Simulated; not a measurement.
# GaF3: one candidate of a structure search, part 2 of 4

The task: take a trial cell of GaF3 to zero force and stress, then test the end with a random kick.

DFT PBE, scalar-relativistic, plane waves, PAW. Earlier steps stand in the parts before.

**4. Relaxation on the finer mesh**

The end of the coarse run is made exact in the group found at a tolerance of 0.06 Å and reduced to its primitive cell.

Input file input.yaml:

```yaml
crystal:
  lattice:
    - [3.2012096191, 0.0, 0.0]
    - [0.0, 3.2012096191, 0.0]
    - [0.0, 0.0, 6.3829269988]
  atoms:
    - { symbol: Ga, position: [0.0, 0.0, 0.5] }
    - { symbol: F, position: [0.0, 0.0, 0.7682797239] }
    - { symbol: F, position: [0.0, 0.0, 0.2317202761] }
    - { symbol: F, position: [0.5, 0.5, 0.5] }
basis:
  ecutwfc: 420
kpoints:
  mp_grid: { grid: [8, 8, 4] }
hamiltonian:
  xc: pbe
scf:
  occupations: { method: gaussian, width: 0.02 }
output:
  forces: true
  stress: true
  eigenvalues: true
relax:
  adjacent_minimum: "off"
  f_tol: 0.01
  max_steps: 80
  cell: { stress_tol: 0.05 }
```

The run is started by

```sh
$ dft run input.yaml --threads 1 --pin off --max-ram 2048MiB --backend cpu --events-out ev --progress --plain --runs-dir out
```

The program printed:

```text
Warning: RAYON_NUM_THREADS=1 ignored (pool sized by the plan → 1); use --threads N
Engine: dft, aarch64-unknown-linux-gnu
Pseudopotentials: kind: paw
Pseudopotential: Ga, paw, valence charge 13, recommended cutoff 420 eV (normal), Ga.paw
Pseudopotential: F, paw, valence charge 7, recommended cutoff 420 eV (normal), F.paw
Functional definition: PBE
  parameter kappa = 0.804
  parameter beta = 0.06672455060314922
  exchange = pbe_x(kappa = kappa, mu = beta*pi^2/3)
  correlation = pbe_c(beta = beta)
Crystal: 4 atoms, lattice volume = 65.411 Å³
Basis set: ecut = 420 eV, 1261 PW (Γ), exchange–correlation on 48×48×90 points (8 copies of the dense FFT grid, shifted against one another)
Bands: 21, of which v1, the nominal top of the filled ones, is band 17 counted from 1 (16 counted from 0)
Symmetry: 16 space group operations
Space group: P4/mmm (ITA 123), of the structure as read, at distance tolerance 4.0e-5 Å
k-points: 45 of 256
Non-local potential: Ga, projectors of the file, l = 0: 2, l = 1: 2, l = 2: 3, l = 3: 1
Non-local potential: F, projectors of the file, l = 0: 2, l = 1: 2, l = 2: 1
PAW form: soft (Blöchl's): semilocal exchange-correlation on the pseudo side does not see the compensation charge
PAW one-centre angular grid: Ga, 590 points (default); XC on 64 Gauss nodes
PAW one-centre angular grid: F, 110 points (default); XC on 64 Gauss nodes
Initial density: superposition of atomic densities (neutral atoms: chi_scale 0, normalization atom), corrected by the library's trained network
Initial wavefunctions: pseudopotential atomic-orbital guess
Functional: x = pbe(κ = 0.804, μ = 0.2195149727645171), c = pbe(β = 0.06672455060314922)
SCF iter   1: F=—  HF=-6208.369800 eV  |F-HF|=—  |Δ(HF+E_count)|=         —  Δρ=4.70e-3  dr2=2.27e-2  ethr=1.77e-3  ⟨swp⟩=6.1  Hψ=4422  notcnv=0
preconditioner: auto → none  [insulator: Δε(μ)=3.814 eV  Ē_g=17.737 eV  σ=0.020 eV  W_gap=1.00  n_scr=16 (ndim 8)  ℏωp=26.8 eV  f_vac=0.311  D(μ)=0.00/eV (n_scr^D=0)  ε∞_Penn≈3.3]
SCF iter   2: F=—  HF=-6208.369219 eV  |F-HF|=—  |Δ(HF+E_count)|=   5.81e-4  Δρ=7.11e-3  dr2=2.26e-2  ethr=6.68e-5  ⟨swp⟩=3.5  Hψ=2410  notcnv=0
SCF iter   3: F=—  HF=-6208.364197 eV  |F-HF|=—  |Δ(HF+E_count)|=   5.02e-3  Δρ=9.62e-4  dr2=3.72e-4  ethr=6.66e-5  ⟨swp⟩=2.8  Hψ=1480  notcnv=0
SCF iter   4: F=—  HF=-6208.364142 eV  |F-HF|=—  |Δ(HF+E_count)|=   5.51e-5  Δρ=3.80e-4  dr2=3.88e-5  ethr=1.09e-6  ⟨swp⟩=2.0  Hψ=1968  notcnv=0
SCF iter   5: F=—  HF=-6208.363832 eV  |F-HF|=—  |Δ(HF+E_count)|=   3.10e-4  Δρ=4.69e-5  dr2=5.38e-7  ethr=1.14e-7  ⟨swp⟩=2.0  Hψ=1669  notcnv=0
SCF iter   6: F=-6208.363832 eV  HF=-6208.363832 eV  |F-HF|=2.49e-8  |Δ(HF+E_count)|=   3.50e-7  Δρ=1.75e-5  dr2=9.02e-8  ethr=2.94e-10  ⟨swp⟩=6.8  Hψ=4360  notcnv=0
SCF 1 converged in 6 iterations: F = -6208.363832 eV  dr2 = 9.02e-8
relax step   1: F+E_penalty+E_count = -6208.36383202 eV  Δ(F+E_penalty+E_count) = +0.000e0 eV  max|allowed force component| = 3.820e-3 eV/Å  Δτ_max = 0.0000 Å  P = +0.074 GPa  Ω = 65.411 Å³  (6 SCF iters, dr2 threshold 1.00e-7 eV, accepted)
Crystal: 4 atoms, lattice volume = 65.805 Å³
Initial density: handed on by an earlier stage of this run
Initial wavefunctions: those handed on with the density
iter 1 solved again at ethr=1.90e-6 eV; its pass at ethr=3.10e-3 eV (dr2=6.45e-4 eV) is discarded
SCF iter   1: F=—  HF=-6208.363399 eV  |F-HF|=—  |Δ(HF+E_count)|=         —  Δρ=2.65e-3  dr2=6.37e-4  ethr=1.90e-6  ⟨swp⟩=2.0  Hψ=5158  notcnv=0
preconditioner: auto → none  [insulator: Δε(μ)=3.724 eV  Ē_g=17.731 eV  σ=0.020 eV  W_gap=1.00  n_scr=16 (ndim 8)  ℏωp=26.7 eV  f_vac=0.316  D(μ)=0.00/eV (n_scr^D=0)  ε∞_Penn≈3.3]
SCF iter   2: F=—  HF=-6208.363415 eV  |F-HF|=—  |Δ(HF+E_count)|=   1.51e-5  Δρ=1.28e-3  dr2=1.40e-4  ethr=1.87e-6  ⟨swp⟩=2.0  Hψ=1535  notcnv=0
SCF iter   3: F=—  HF=-6208.363126 eV  |F-HF|=—  |Δ(HF+E_count)|=   2.89e-4  Δρ=5.63e-4  dr2=6.09e-5  ethr=4.11e-7  ⟨swp⟩=2.0  Hψ=1572  notcnv=0
SCF iter   4: F=—  HF=-6208.363121 eV  |F-HF|=—  |Δ(HF+E_count)|=   4.50e-6  Δρ=1.44e-4  dr2=7.82e-6  ethr=1.79e-7  ⟨swp⟩=2.1  Hψ=1549  notcnv=0
SCF iter   5: F=—  HF=-6208.363120 eV  |F-HF|=—  |Δ(HF+E_count)|=   1.23e-6  Δρ=4.91e-5  dr2=5.89e-7  ethr=2.30e-8  ⟨swp⟩=2.2  Hψ=1445  notcnv=0
SCF iter   6: F=-6208.363120 eV  HF=-6208.363120 eV  |F-HF|=1.02e-8  |Δ(HF+E_count)|=   1.46e-8  Δρ=1.59e-5  dr2=5.44e-8  ethr=5.06e-10  ⟨swp⟩=5.2  Hψ=4101  notcnv=0
SCF 2 converged in 6 iterations: F = -6208.363120 eV  dr2 = 5.44e-8
relax step   2: F+E_penalty+E_count = -6208.36311979 eV  Δ(F+E_penalty+E_count) = +7.122e-4 eV  max|allowed force component| = 3.446e-3 eV/Å  Δτ_max = 0.0107 Å  P = +0.032 GPa  Ω = 65.805 Å³  energy of the carried Pulay correction = -1.265e-3 eV  (6 SCF iters, dr2 threshold 1.72e-7 eV, accepted)
Crystal: 4 atoms, lattice volume = 66.130 Å³
Basis set: ecut = 420 eV, 1269 PW (Γ), exchange–correlation on 48×48×90 points (8 copies of the dense FFT grid, shifted against one another)
iter 1 solved again at ethr=1.42e-6 eV; its pass at ethr=3.10e-3 eV (dr2=4.84e-4 eV) is discarded
SCF iter   1: F=—  HF=-6208.362571 eV  |F-HF|=—  |Δ(HF+E_count)|=         —  Δρ=2.36e-3  dr2=4.77e-4  ethr=1.42e-6  ⟨swp⟩=2.0  Hψ=5164  notcnv=0
preconditioner: auto → none  [insulator: Δε(μ)=3.731 eV  Ē_g=17.733 eV  σ=0.020 eV  W_gap=1.00  n_scr=16 (ndim 8)  ℏωp=26.6 eV  f_vac=0.319  D(μ)=0.00/eV (n_scr^D=0)  ε∞_Penn≈3.3]
SCF iter   2: F=—  HF=-6208.362600 eV  |F-HF|=—  |Δ(HF+E_count)|=   2.84e-5  Δρ=1.14e-3  dr2=1.06e-4  ethr=1.40e-6  ⟨swp⟩=2.8  Hψ=1721  notcnv=0
SCF iter   3: F=—  HF=-6208.362634 eV  |F-HF|=—  |Δ(HF+E_count)|=   3.48e-5  Δρ=4.76e-4  dr2=6.10e-5  ethr=3.13e-7  ⟨swp⟩=2.0  Hψ=1583  notcnv=0
SCF iter   4: F=—  HF=-6208.362285 eV  |F-HF|=—  |Δ(HF+E_count)|=   3.50e-4  Δρ=1.18e-4  dr2=5.05e-6  ethr=1.79e-7  ⟨swp⟩=2.2  Hψ=1565  notcnv=0
SCF iter   5: F=—  HF=-6208.362284 eV  |F-HF|=—  |Δ(HF+E_count)|=   6.81e-7  Δρ=4.14e-5  dr2=4.02e-7  ethr=1.49e-8  ⟨swp⟩=2.2  Hψ=1446  notcnv=0
SCF iter   6: F=-6208.362284 eV  HF=-6208.362284 eV  |F-HF|=7.36e-9  |Δ(HF+E_count)|=   2.44e-8  Δρ=1.33e-5  dr2=3.95e-8  ethr=2.06e-10  ⟨swp⟩=5.4  Hψ=4234  notcnv=0
SCF 3 converged in 6 iterations: F = -6208.362284 eV  dr2 = 3.95e-8
relax step   3: F+E_penalty+E_count = -6208.36228391 eV  Δ(F+E_penalty+E_count) = +8.359e-4 eV  max|allowed force component| = 7.963e-3 eV/Å  Δτ_max = 0.0095 Å  P = +0.011 GPa  Ω = 66.130 Å³  energy of the carried Pulay correction = -2.276e-3 eV  (6 SCF iters, dr2 threshold 6.99e-8 eV, accepted)
[... from here on, the SCF cycles and remarks between the steps are left out ...]
relax step   4: F+E_penalty+E_count = -6208.36229175 eV  Δ(F+E_penalty+E_count) = -7.838e-6 eV  max|allowed force component| = 2.483e-3 eV/Å  Δτ_max = 0.0003 Å  P = +0.005 GPa  Ω = 66.133 Å³  energy of the carried Pulay correction = -2.272e-3 eV  (4 SCF iters, dr2 threshold 1.28e-8 eV, accepted)
relax step   5: F+E_penalty+E_count = -6208.36490247 eV  Δ(F+E_penalty+E_count) = -2.611e-3 eV  max|allowed force component| = 1.680e-3 eV/Å  Δτ_max = 0.0000 Å  P = +0.082 GPa  Ω = 66.133 Å³  stress off target by 1.64e-1 GPa  SCF on the basis re-selected at this cell (its energy is not comparable with the rows above)  (7 SCF iters)
relax step   6: F+E_penalty+E_count = -6208.36366581 eV  Δ(F+E_penalty+E_count) = +1.237e-3 eV  max|allowed force component| = 2.527e-3 eV/Å  Δτ_max = 0.0109 Å  P = -0.006 GPa  Ω = 66.585 Å³  energy of the carried Pulay correction = -1.459e-3 eV  (7 SCF iters, dr2 threshold 6.74e-8 eV, accepted)
relax step   7: F+E_penalty+E_count = -6208.36514058 eV  Δ(F+E_penalty+E_count) = -1.475e-3 eV  max|allowed force component| = 3.014e-3 eV/Å  Δτ_max = 0.0000 Å  P = +0.039 GPa  Ω = 66.585 Å³  stress off target by 6.69e-2 GPa  SCF on the basis re-selected at this cell (its energy is not comparable with the rows above)  (7 SCF iters)
relax step   8: F+E_penalty+E_count = -6208.36428518 eV  Δ(F+E_penalty+E_count) = +8.554e-4 eV  max|allowed force component| = 2.713e-3 eV/Å  Δτ_max = 0.0074 Å  P = +0.028 GPa  Ω = 66.878 Å³  energy of the carried Pulay correction = -9.598e-4 eV  (7 SCF iters, dr2 threshold 1.12e-8 eV, accepted)
relax step   9: F+E_penalty+E_count = -6208.36541784 eV  Δ(F+E_penalty+E_count) = -1.133e-3 eV  max|allowed force component| = 2.400e-3 eV/Å  Δτ_max = 0.0000 Å  P = +0.042 GPa  Ω = 66.878 Å³  stress off target by 8.06e-2 GPa  SCF on the basis re-selected at this cell (its energy is not comparable with the rows above)  (6 SCF iters)
relax step  10: F+E_penalty+E_count = -6208.36461744 eV  Δ(F+E_penalty+E_count) = +8.004e-4 eV  max|allowed force component| = 1.182e-2 eV/Å  Δτ_max = 0.0052 Å  P = -0.048 GPa  Ω = 67.136 Å³  energy of the carried Pulay correction = -8.382e-4 eV  (7 SCF iters, dr2 threshold 1.63e-8 eV, accepted)
relax step  11: F+E_penalty+E_count = -6208.36471153 eV  Δ(F+E_penalty+E_count) = -9.410e-5 eV  max|allowed force component| = 4.001e-4 eV/Å  Δτ_max = 0.0002 Å  P = -0.004 GPa  Ω = 67.112 Å³  energy of the carried Pulay correction = -7.503e-4 eV  (4 SCF iters, dr2 threshold 2.39e-8 eV, accepted)
iter 1 solved again at ethr=1.07e-7 eV; its pass at ethr=3.10e-3 eV (dr2=3.64e-5 eV) is discarded
SCF iter   1: F=—  HF=-6208.365281 eV  |F-HF|=—  |Δ(HF+E_count)|=         —  Δρ=1.58e-4  dr2=5.46e-7  ethr=1.07e-7  ⟨swp⟩=3.4  Hψ=7303  notcnv=0
preconditioner: auto → none  [insulator: Δε(μ)=3.739 eV  Ē_g=17.723 eV  σ=0.020 eV  W_gap=1.00  n_scr=16 (ndim 8)  ℏωp=26.4 eV  f_vac=0.325  D(μ)=0.00/eV (n_scr^D=0)  ε∞_Penn≈3.2]
SCF iter   2: F=—  HF=-6208.365386 eV  |F-HF|=—  |Δ(HF+E_count)|=   1.06e-4  Δρ=7.82e-5  dr2=1.47e-7  ethr=1.61e-9  ⟨swp⟩=3.0  Hψ=2146  notcnv=0
SCF iter   3: F=—  HF=-6208.365544 eV  |F-HF|=—  |Δ(HF+E_count)|=   1.57e-4  Δρ=2.50e-5  dr2=5.69e-8  ethr=4.32e-10  ⟨swp⟩=3.0  Hψ=2045  notcnv=0
SCF iter   4: F=—  HF=-6208.365560 eV  |F-HF|=—  |Δ(HF+E_count)|=   1.57e-5  Δρ=6.65e-6  dr2=9.94e-9  ethr=1.67e-10  ⟨swp⟩=2.8  Hψ=1874  notcnv=0
SCF iter   5: F=—  HF=-6208.365560 eV  |F-HF|=—  |Δ(HF+E_count)|=   4.81e-7  Δρ=2.49e-6  dr2=1.77e-9  ethr=2.92e-11  ⟨swp⟩=2.2  Hψ=1595  notcnv=0
SCF iter   6: F=—  HF=-6208.365560 eV  |F-HF|=—  |Δ(HF+E_count)|=   7.44e-8  Δρ=9.52e-7  dr2=2.14e-10  ethr=5.22e-12  ⟨swp⟩=2.0  Hψ=1673  notcnv=0
SCF iter   7: F=-6208.365560 eV  HF=-6208.365560 eV  |F-HF|=2.54e-9  |Δ(HF+E_count)|=   1.43e-8  Δρ=3.54e-7  dr2=2.91e-11  ethr=1.00e-12  ⟨swp⟩=3.1  Hψ=3688  notcnv=0
SCF 12 converged in 7 iterations: F = -6208.365560 eV  dr2 = 2.91e-11
relax step  12: F+E_penalty+E_count = -6208.36556010 eV  Δ(F+E_penalty+E_count) = -8.486e-4 eV  max|allowed force component| = 7.517e-4 eV/Å  Δτ_max = 0.0000 Å  P = +0.019 GPa  Ω = 67.112 Å³  stress off target by 3.50e-2 GPa  SCF on the basis re-selected at this cell (its energy is not comparable with the rows above)  (7 SCF iters)
basis re-selected at this cell: Δ(F+E_penalty+E_count) = -8.486e-4 eV, ΔP = +0.023 GPa vs the last step (what re-selecting the basis moved, of the pressure what is left beyond the Pulay correction that the steps carried, after the strain that the cell walked since its last selection, with what the two solves' SCF thresholds leave and, on support functions, any second-order correction that the steps lacked; it is no measure of the basis error at this ecutwfc). This SCF's stress stands 3.50e-2 GPa from its target on what of the cell is left free (relax.cell.stress_tol is 5.00e-2 GPa) and its largest allowed force component is 7.52e-4 eV/Å (relax.f_tol is 1.00e-2 eV/Å): within both
SCF converged after 7 iterations
Free energy (F): -6208.365560 eV
Harris-Foulkes:  -6208.365560 eV  (|F-HF|=2.54e-9)
Internal energy: -6208.365560 eV  (E = F + TS)
E sigma→0 (E₀):  -6208.365560 eV
Fermi energy:    0.106426 eV
--- Per-component energies (eV) ---
  E_band       = -336.612110
  E_kinetic    = 730.061085
  E_local      = -5431.338377  (includes V_loc(G=0)·N_el)
  E_nonlocal   = 651.485317
  E_hartree    = 2347.244100
  E_xc         = -304.586345
  E_vxc        = -359.923976  (∫ρ·V_xc dr)
  E_paw        = -2597.199047  (= ΣΔE_a)
  E_vpaw       = -621.390277  (= ΣTr[D̂ρ^β])
  E_aug_tail   = 0.006068  (compensation charges beyond the density's cutoff)
  E_ewald      = -1604.038361
  E_smearing   = -0.000000  (= −TS)
  E_closure    = 0.000000  (closes the sum)
  Σ components = -6208.365560   (vs F -6208.365560, Δ=0.00e0)
--- Forces (eV/Å), atoms counted from 1 ---
  atom   1  Ga    -0.00000000     0.00000000     0.00000000
  atom   2  F     -0.00000000     0.00000000    -0.00075165
  atom   3  F     -0.00000000     0.00000000     0.00075165
  atom   4  F      0.00000000    -0.00000000     0.00000000
  max |Σ_I F_I| component: 4.74e-20 eV/Å
--- Stress (GPa, compression-positive) ---
        0.011227      -0.000000       0.000000
       -0.000000       0.011227       0.000000
        0.000000       0.000000       0.034983
  P = ⅓ Tr σ = 0.0191 GPa (0.191 kbar)
--- Band table (eV; the first three rows and the last of 45) ---
  k-point 0: bands = ["-23.1508", "-22.0149", "-21.6595", "-14.3149", "-14.1762", "-13.9987", "-13.9987", "-13.6877", "-5.3082", "-4.8005", "-4.8005", "-4.3811", "-3.1011", "-1.9772", "-1.9772", "-1.8314", "-1.8314", "1.9766", "9.1077", "9.6788", "11.0443"]
  k-point 1: bands = ["-23.1499", "-22.0059", "-21.6714", "-14.3149", "-14.1762", "-13.9987", "-13.9987", "-13.6816", "-5.2329", "-4.8003", "-4.8003", "-4.4455", "-3.1862", "-1.9652", "-1.9652", "-1.8451", "-1.8451", "2.1312", "8.3713", "10.6773", "11.0522"]
  k-point 2: bands = ["-23.1490", "-21.9963", "-21.6839", "-14.3148", "-14.1762", "-13.9987", "-13.9987", "-13.6754", "-5.1358", "-4.7998", "-4.7998", "-4.5342", "-3.2648", "-1.9493", "-1.9493", "-1.8621", "-1.8621", "2.2885", "7.9804", "11.0605", "11.6396"]
  k-point 44: bands = ["-22.8057", "-22.0000", "-21.5495", "-14.1312", "-14.0687", "-14.0429", "-14.0429", "-13.6574", "-6.2012", "-6.2012", "-4.4732", "-3.8551", "-3.4771", "-2.4581", "-2.4581", "-2.3010", "-2.3010", "4.7320", "7.9324", "7.9324", "13.4334"]
--- Relaxed structure (8 steps of the walk, 8 accepted, 4 SCFs on fresh bases) ---
  F+E_penalty+E_count = -6208.36556010 eV   max|allowed force component| = 7.517e-4 eV/Å   (the final SCF, on the basis selected at the relaxed cell)
  cell:  # Å, volume = 67.1121 Å³
    - [3.200094278520605, -2.869061358502311e-35, 0.0]
    - [-2.869061358502311e-35, 3.200094278520605, 0.0]
    - [0.0, 0.0, 6.553533425345959]
  atoms:
    - { symbol: Ga, position: [-2.7255656008654127e-36, -9.059590947639118e-37, 0.5] }
    - { symbol: F, position: [3.4397757852619406e-36, -9.518594922187014e-37, 0.76135568493017] }
    - { symbol: F, position: [3.469152039633006e-36, 1.864129891632647e-36, 0.23864431506982983] }
    - { symbol: F, position: [0.5000000000000001, 0.5000000000000001, 0.5] }
```

Wall time 42 s (1 thread of Arm Neoverse V2, shared host); peak memory 0.35 GiB.

Step by step:

```csv
step,energy from step 1 (eV/cell),largest force component (eV/Å),pressure (GPa),volume (Å³)
1,0.0000,0.0038,0.07,65.41
2,0.0007,0.0034,0.03,65.81
3,0.0015,0.0080,0.01,66.13
4,0.0015,0.0025,0.00,66.13
5,-0.0011,0.0017,0.08,66.13
6,0.0002,0.0025,-0.01,66.58
7,-0.0013,0.0030,0.04,66.58
8,-0.0005,0.0027,0.03,66.88
9,-0.0016,0.0024,0.04,66.88
10,-0.0008,0.0118,-0.05,67.14
11,-0.0009,0.0004,0.00,67.11
12,-0.0017,0.0008,0.02,67.11
```

Step 1 is the start. Steps 5, 7, 9, 12 each repeat the geometry before them on a plane-wave basis chosen anew, so the energy can jump there without any move. The walk judges its steps with a correction for the finite basis (Pulay term) that this column leaves out, so accepted steps can climb here and lower ones be refused.

|  | before | after | change |
| --- | --- | --- | --- |
| a (Å) | 3.201 | 3.200 | 0.0 % |
| b (Å) | 3.201 | 3.200 | 0.0 % |
| c (Å) | 6.383 | 6.554 | +2.7 % |
| volume (Å³/atom) | 16.35 | 16.78 | +2.6 % |
| shortest distance (Å) | 1.712 | 1.713 | 0.0 % |
| space group (0.01 Å) | P4/mmm | P4/mmm | same |

The run keeps the 16 symmetry operations of the start, so it could not have lowered the symmetry.

**5. Variant: ecutwfc 44.1 Ry, basis.precision f64, mp_grid.shift [0.5, 0.5, 0.5], eigensolver.kind davidson**

Input file input.yaml:

```yaml
crystal:
  lattice:
    - [3.2000942785, 0.0, 0.0]
    - [0.0, 3.2000942785, 0.0]
    - [0.0, 0.0, 6.5535334253]
  atoms:
    - { symbol: Ga, position: [0.0, 0.0, 0.5] }
    - { symbol: F, position: [0.0, 0.0, 0.7613556849] }
    - { symbol: F, position: [0.0, 0.0, 0.2386443151] }
    - { symbol: F, position: [0.5, 0.5, 0.5] }
basis:
  ecutwfc: "44.1 Ry"
  precision: f64
kpoints:
  mp_grid: { grid: [8, 8, 4], shift: [0.5, 0.5, 0.5] }
hamiltonian:
  xc: pbe
scf:
  occupations: { method: gaussian, width: 0.02 }
  eigensolver: { kind: davidson }
output:
  forces: true
  eigenvalues: true
  stress: true
```

The run is started by

```sh
$ dft run input.yaml --threads 1 --pin off --max-ram 2048MiB --backend cpu --events-out ev --progress --plain --runs-dir out
```

The program printed, shortened:

```text
Warning: RAYON_NUM_THREADS=1 ignored (pool sized by the plan → 1); use --threads N
[...]
[... 4 set-up lines as earlier in the session ...]
[...]
Crystal: 4 atoms, lattice volume = 67.112 Å³
[...]
--- Stress (GPa, compression-positive) ---
        0.005419       0.000000       0.000000
        0.000000       0.005419       0.000000
        0.000000       0.000000      -0.037236
  P = ⅓ Tr σ = -0.0088 GPa (-0.088 kbar)
--- Band table (eV; the first three rows and the last of 20) ---
  k-point 0: bands = ["-23.1296", "-22.0134", "-21.6554", "-14.3136", "-14.1892", "-14.0052", "-14.0043", "-13.6950", "-5.6411", "-4.8518", "-4.4102", "-4.3438", "-3.1596", "-2.0443", "-1.9904", "-1.8577", "-1.8290", "2.1564", "8.8898", "10.1663"]
[...]
```

Run time: 4 s. Hardware: 1 thread of Arm Neoverse V2, shared host; peak memory 0.34 GiB.

```csv
run,ending,energy change,pressure (GPa),gap (eV),force (eV/Å),cycles,time
step 4,converged,0,0.0,3.74,0.00,-,42 s
variant,converged,-5.3 meV/atom,0.0,3.95,0.01,7,4 s
```

Changing the cutoff, arithmetic precision, k-point mesh and solver moves the energy by -5.3 meV/atom, and the gap on the mesh goes from 3.74 to 3.95 eV. More than one kind of setting changed, and this run alone doesn't tell their shares apart. A gap read on a mesh depends on which points the mesh holds, and a coarse mesh shifts the density too.

**6. Reference for the kick test**

Input file input.yaml:

```yaml
crystal:
  lattice:
    - [3.2000942785, 0.0, 0.0]
    - [0.0, 3.2000942785, 0.0]
    - [0.0, 0.0, 13.1070668507]
  atoms:
    - { symbol: Ga, position: [0.0, 0.0, 0.25] }
    - { symbol: Ga, position: [0.0, 0.0, 0.75] }
    - { symbol: F, position: [0.0, 1.0, 0.3806778425] }
    - { symbol: F, position: [0.0, 1.0, 0.8806778425] }
    - { symbol: F, position: [0.0, 0.0, 0.1193221575] }
    - { symbol: F, position: [0.0, 0.0, 0.6193221575] }
    - { symbol: F, position: [0.5, 0.5, 0.25] }
    - { symbol: F, position: [0.5, 0.5, 0.75] }
basis:
  ecutwfc: 420
kpoints:
  mp_grid: { grid: [4, 4, 1] }
hamiltonian:
  xc: pbe
scf:
  occupations: { method: gaussian, width: 0.1 }
  lower_state_search: "off"
output:
  forces: true
  stress: true
  eigenvalues: true
```

The run is started by

```sh
$ dft run input.yaml --threads 1 --pin off --max-ram 2048MiB --backend cpu --events-out ev --progress --plain --runs-dir out
```

The program printed, shortened:

```text
[...]
SCF converged after 8 iterations
Free energy (F): -12416.730007 eV
[...]
E sigma→0 (E₀):  -12416.730007 eV
Fermi energy:    0.107676 eV
[...]
--- Forces (eV/Å), atoms counted from 1 ---
  atom   1  Ga     0.00000000     0.00000000     0.00000000
  atom   2  Ga     0.00000000     0.00000000     0.00000000
  atom   3  F      0.00000000     0.00000000    -0.00268543
  atom   4  F      0.00000000    -0.00000000    -0.00268543
  atom   5  F      0.00000000    -0.00000000     0.00268543
  atom   6  F      0.00000000     0.00000000     0.00268543
  atom   7  F      0.00000000     0.00000000     0.00000000
  atom   8  F      0.00000000     0.00000000     0.00000000
[...]
--- Stress (GPa, compression-positive) ---
        0.012768      -0.000000       0.000000
        0.000000       0.012768       0.000000
        0.000000       0.000000       0.046177
  P = ⅓ Tr σ = 0.0239 GPa (0.239 kbar)
--- Band table (eV; the first three rows and the last of 6) ---
[...]
```

Run time: 2.2 s. Hardware: 1 thread of Arm Neoverse V2, shared host; peak memory 0.34 GiB.

The cell holds 8 atoms, 2 times the relaxed one.

(Part 2 of 4 ends here.)
